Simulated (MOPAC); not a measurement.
# CH5FOSi2 (SMILES O=C[SiH2][SiH2]F): a chain of runs, part 2 of 4

MOPAC 23.2.5. Earlier steps stand in the parts before.

## (3) The harmonic vibrations at PM6-D3H4 (run 2)

Contents of mol.mop:

```
PM6-D3H4 CHARGE=0 FORCE THERMO(200,400,100) AUX(PRECISION=6) THREADS=1
frequencies of CH5FOSi2
O=C[SiH2][SiH2]F
O -2.138388 1 -1.134684 1 0.344881 1
C -1.682024 1 -0.071666 1 0.718200 1
Si 0.055113 1 0.772010 1 0.393308 1
Si 1.172250 1 -0.606468 1 -0.818000 1
F 2.650808 1 -0.035194 1 -1.128381 1
H -2.344779 1 0.563729 1 1.363951 1
H 0.548846 1 1.042228 1 1.783459 1
H -0.329473 1 2.069846 1 -0.254291 1
H 0.489398 1 -0.786206 1 -2.121132 1
H 1.345987 1 -1.904877 1 -0.125231 1
```

The run is started by

```console
$ mopac mol.mop
```

mol.out (excerpt; [...] marks lines left out):

```text
MOPAC v23.2.5
PM6-D3H4 CALCULATION RESULTS
[...]
           Empirical Formula: C H5 O Si2 F  =    10 atoms
      MOLECULAR POINT GROUP   :   Cs
[...]
 DIPOLE           X         Y         Z       TOTAL
 POINT-CHG.     2.111    -0.697     0.065     2.224
 HYBRID         0.121     0.329    -0.038     0.353
 SUM            2.232    -0.367     0.027     2.262
          GRADIENT NORM =   0.48013
[...]
          ZERO POINT ENERGY      31.802 KCAL/MOL
[...]
 FREQUENCY            35.36         C  2 -- Si 3         +37.1% (960.5%)      0.0%
[...]
 FREQUENCY            71.35         C  2 -- Si 3         +20.2% (374.8%)      1.1%
[...]
 FREQUENCY          2099.50         Si 3 -- H  7         +49.8% ( 70.7%)     98.0%
[...]
 FREQUENCY          2100.43         Si 4 -- H 10         +48.5% ( 69.6%)     98.5%
[...]
 FREQUENCY          2114.26         Si 4 -- H  9         +49.8% ( 70.9%)     98.9%
[...]
 FREQUENCY          2574.86         C  2 -- H  6         +98.6% ( 99.9%)     99.8%
[...]
 * JOB ENDED NORMALLY *
[...]
```

It took 0.4 s on 1 thread of Arm Neoverse N1, shared host.

## (4) The charge distribution at PM6-D3H4 (run 3)

Contents of job.mop:

```
PM6-D3H4 DISP CHARGE=0 BONDS MULLIK 1SCF AUX(PRECISION=9) THREADS=1
CH5FOSi2 charge 0

O     -2.138388 1    -1.134684 1     0.344881 1
C     -1.682024 1    -0.071666 1     0.718200 1
Si     0.055113 1     0.772010 1     0.393308 1
Si     1.172250 1    -0.606468 1    -0.818000 1
F      2.650808 1    -0.035194 1    -1.128381 1
H     -2.344779 1     0.563729 1     1.363951 1
H      0.548846 1     1.042228 1     1.783459 1
H     -0.329473 1     2.069846 1    -0.254291 1
H      0.489398 1    -0.786206 1    -2.121132 1
H      1.345987 1    -1.904877 1    -0.125231 1
```

The run is started by

```console
$ mopac job.mop
```

job.out:

```text
MOPAC v23.2.5
PM6-D3H4 CALCULATION RESULTS

 *  PM6-D3H4   - CORRECT DISPERSION AND HYDROGEN BOND TERMS USING THE D3H4 METHOD
 *
 *
 *
 *                 CHARGE ON SYSTEM = 0
 *
 *
 *
 *  1SCF       - DO 1 SCF AND THEN STOP
 *  THREADS=1  - MULTI-THREADING NOT USED
 *  AUX        - OUTPUT AUXILIARY INFORMATION
 *  DISP       - PRINT DISPERSION AND HYDROGEN BOND ENERGIES
 *  BONDS      - FINAL BOND-ORDER MATRIX TO BE PRINTED
 *  MULLIK     - THE MULLIKEN ANALYSIS TO BE PERFORMED
PM6-D3H4 DISP CHARGE=0 BONDS MULLIK 1SCF AUX(PRECISION=9) THREADS=1
 CH5FOSi2 charge 0

   ATOM   CHEMICAL          X               Y               Z
  NUMBER   SYMBOL      (ANGSTROMS)     (ANGSTROMS)     (ANGSTROMS)

     1       O         -2.13838800  *  -1.13468400  *   0.34488100  *
     2       C         -1.68202400  *  -0.07166600  *   0.71820000  *
     3      Si          0.05511300  *   0.77201000  *   0.39330800  *
     4      Si          1.17225000  *  -0.60646800  *  -0.81800000  *
     5       F          2.65080800  *  -0.03519400  *  -1.12838100  *
     6       H         -2.34477900  *   0.56372900  *   1.36395100  *
     7       H          0.54884600  *   1.04222800  *   1.78345900  *
     8       H         -0.32947300  *   2.06984600  *  -0.25429100  *
     9       H          0.48939800  *  -0.78620600  *  -2.12113200  *
    10       H          1.34598700  *  -1.90487700  *  -0.12523100  *

          CARTESIAN COORDINATES

    NO.       ATOM           X           Y           Z

     1         O         -2.1384     -1.1347      0.3449
     2         C         -1.6820     -0.0717      0.7182
     3        Si          0.0551      0.7720      0.3933
     4        Si          1.1723     -0.6065     -0.8180
     5         F          2.6508     -0.0352     -1.1284
     6         H         -2.3448      0.5637      1.3640
     7         H          0.5488      1.0422      1.7835
     8         H         -0.3295      2.0698     -0.2543
     9         H          0.4894     -0.7862     -2.1211
    10         H          1.3460     -1.9049     -0.1252

           Empirical Formula: C H5 O Si2 F  =    10 atoms

      MOLECULAR POINT GROUP   :   Cs

      RHF CALCULATION, NO. OF DOUBLY OCCUPIED LEVELS = 15

 -------------------------------------------------------------------------------
 PM6-D3H4 DISP CHARGE=0 BONDS MULLIK 1SCF AUX(PRECISION=9) THREADS=1
 CH5FOSi2 charge 0

     1SCF WAS SPECIFIED, SO BFGS WAS NOT USED
     SCF FIELD WAS ACHIEVED

                              PM6-D3H4 CALCULATION

          FINAL HEAT OF FORMATION =       -101.92764 KCAL/MOL =    -426.46524 KJ/MOL

          TOTAL ENERGY            =     -25354.74499 KCAL/MOL = ELECTRONIC ENERGY + CORE-CORE REPULSION
          ENERGY OF ATOMS         =      25253.31358 KCAL/MOL
                              SUM =       -101.43141 KCAL/MOL
          DISPERSION ENERGY       =         -0.67952 KCAL/MOL
          H - H CORRECTION ENERGY =          0.18329 KCAL/MOL
                              SUM =       -101.92764 KCAL/MOL = FINAL HEAT OF FORMATION

          TOTAL ENERGY            =      -1099.48580 EV
          ELECTRONIC ENERGY       =      -2813.26869 EV
          CORE-CORE REPULSION     =       1713.78288 EV
          COSMO AREA              =        140.35 SQUARE ANGSTROMS
          COSMO VOLUME            =        135.59 CUBIC ANGSTROMS

          IONIZATION POTENTIAL    =          8.862602 EV
          HOMO LUMO ENERGIES (EV) =         -8.863 -1.142
          NO. OF FILLED LEVELS    =         15
          MOLECULAR WEIGHT        =        108.2193         POINT GROUP:  Cs

          MOLECULAR DIMENSIONS (Angstroms)

            Atom       Atom       Distance
            H     6    F     5     5.61483
            H     8    H    10     3.89518
            H     7    H     9     3.79590

          SCF CALCULATIONS        =          1

          WALL-CLOCK TIME         =      0.020 SECONDS
          COMPUTATION TIME        =      0.020 SECONDS

   ATOM   CHEMICAL          X               Y               Z
  NUMBER   SYMBOL      (ANGSTROMS)     (ANGSTROMS)     (ANGSTROMS)

     1       O         -2.13838800  *  -1.13468400  *   0.34488100  *
     2       C         -1.68202400  *  -0.07166600  *   0.71820000  *
     3      Si          0.05511300  *   0.77201000  *   0.39330800  *
     4      Si          1.17225000  *  -0.60646800  *  -0.81800000  *
     5       F          2.65080800  *  -0.03519400  *  -1.12838100  *
     6       H         -2.34477900  *   0.56372900  *   1.36395100  *
     7       H          0.54884600  *   1.04222800  *   1.78345900  *
     8       H         -0.32947300  *   2.06984600  *  -0.25429100  *
     9       H          0.48939800  *  -0.78620600  *  -2.12113200  *
    10       H          1.34598700  *  -1.90487700  *  -0.12523100  *

                             CARTESIAN COORDINATES

   1    O       -2.138388000    -1.134684000     0.344881000
   2    C       -1.682024000    -0.071666000     0.718200000
   3   Si        0.055113000     0.772010000     0.393308000
   4   Si        1.172250000    -0.606468000    -0.818000000
   5    F        2.650808000    -0.035194000    -1.128381000
   6    H       -2.344779000     0.563729000     1.363951000
   7    H        0.548846000     1.042228000     1.783459000
   8    H       -0.329473000     2.069846000    -0.254291000
   9    H        0.489398000    -0.786206000    -2.121132000
  10    H        1.345987000    -1.904877000    -0.125231000

           Empirical Formula: C H5 O Si2 F  =    10 atoms

      MOLECULAR POINT GROUP   :   Cs

                  EIGENVALUES
 -40.28970 -31.57899 -22.94998 -19.87685 -17.52174 -15.93276 -15.83806 -15.68965
 -14.65608 -14.63724 -13.73071 -12.33135 -11.38268  -9.62249  -8.86260  -1.14223
  -0.82177  -0.24269  -0.17687   0.29185   0.33569   0.90499   1.31964   1.33424
   1.57956   1.85066   1.91013   2.55387   3.07099   3.65422   4.01181   4.33866
   4.41240   4.71459   4.89621

              NET ATOMIC CHARGES AND DIPOLE CONTRIBUTIONS

  ATOM NO.   TYPE          CHARGE      No. of ELECS.   s-Pop       p-Pop       d-Pop
    1          O          -0.417666        6.4177     1.85004     4.56762
    2          C           0.091978        3.9080     1.19580     2.71222
    3         Si           0.249970        3.7500     1.25287     2.04593     0.45123
    4         Si           0.472501        3.5275     1.16606     1.56756     0.79388
    5          F          -0.383607        7.3836     1.93299     5.45062
    6          H           0.086470        0.9135     0.91353
    7          H          -0.027170        1.0272     1.02717
    8          H          -0.025507        1.0255     1.02551
    9          H          -0.023227        1.0232     1.02323
   10          H          -0.023742        1.0237     1.02374
 DIPOLE           X         Y         Z       TOTAL
 POINT-CHG.     0.176     2.010     0.936     2.224
 HYBRID         0.339     0.025    -0.093     0.353
 SUM            0.515     2.035     0.843     2.262

          ATOMIC ORBITAL ELECTRON POPULATIONS

     Atom    s        px        py        pz      x^2-y^2     xz        z^2       yz        xy
    1  O   1.85004   1.75477   1.33104   1.48182
    2  C   1.19580   1.06828   0.86472   0.77922
    3 Si   1.25287   0.59628   0.70306   0.74659   0.06991   0.08304   0.10325   0.09390   0.10112
    4 Si   1.16606   0.27530   0.62904   0.66323   0.18179   0.20691   0.09845   0.16426   0.14246
    5  F   1.93299   1.70447   1.86176   1.88439
    6  H   0.91353
    7  H   1.02717
    8  H   1.02551
    9  H   1.02323
   10  H   1.02374

          BONDING CONTRIBUTION OF EACH M.O.

  0.3091  1.3699  1.3071  1.4930  1.4323  1.0315  0.4857  0.6480  1.7941  1.3460
  1.2642  2.0032  2.0444  1.6752  1.4533 -0.3207 -0.2703 -1.1423 -0.8551 -0.7837
 -0.1450 -0.2756 -1.0546 -0.6111 -0.5069 -0.1899 -0.5558 -1.0838 -1.3150 -1.5938
 -1.5925 -1.5995 -1.8376 -1.8918 -2.0322

            (VALENCIES)   BOND ORDERS

     1  O     (2.021)     2  C 1.895     3 Si 0.068     6  H 0.040

     2  C     (3.731)     1  O 1.895     6  H 0.927     3 Si 0.862     4 Si 0.029

     3 Si     (3.879)     4 Si 0.961     7  H 0.960     8  H 0.959     2  C 0.862     1  O 0.068     6  H 0.018
                          9  H 0.018    10  H 0.017     5  F 0.014

     4 Si     (3.979)     5  F 1.024    10  H 0.962     9  H 0.961     3 Si 0.961     2  C 0.029     8  H 0.015
                          7  H 0.015

     5  F     (1.057)     4 Si 1.024     3 Si 0.014

     6  H     (0.993)     2  C 0.927     1  O 0.040     3 Si 0.018

     7  H     (0.999)     3 Si 0.960     4 Si 0.015

     8  H     (0.999)     3 Si 0.959     4 Si 0.015

     9  H     (0.999)     4 Si 0.961     3 Si 0.018

    10  H     (0.999)     4 Si 0.962     3 Si 0.017

           MULLIKEN POPULATION ANALYSIS

        MULLIKEN POPULATIONS AND CHARGES

      NO.  ATOM   POPULATION      CHARGE
        1    O     6.441363     -0.441363
        2    C     4.017540     -0.017540
        3   Si     3.658940      0.341060
        4   Si     3.407308      0.592692
        5    F     7.426289     -0.426289
        6    H     0.886029      0.113971
        7    H     1.039708     -0.039708
        8    H     1.037664     -0.037664
        9    H     1.042105     -0.042105
       10    H     1.043054     -0.043054

 *                    *
 * JOB ENDED NORMALLY *
 *                    *

 TOTAL JOB TIME:             0.03 SECONDS

 == MOPAC DONE ==
```

Wall time 0.04 s (1 thread of Arm Neoverse N1, shared host).

Atomic charges (e):

```csv
atom,program's own,Mulliken
O1,-0.418,-0.441
C2,+0.092,-0.018
Si3,+0.250,+0.341
Si4,+0.473,+0.593
F5,-0.384,-0.426
H6,+0.086,+0.114
H7,-0.027,-0.040
H8,-0.026,-0.038
H9,-0.023,-0.042
H10,-0.024,-0.043
```

(Part 2 of 4 ends here.)
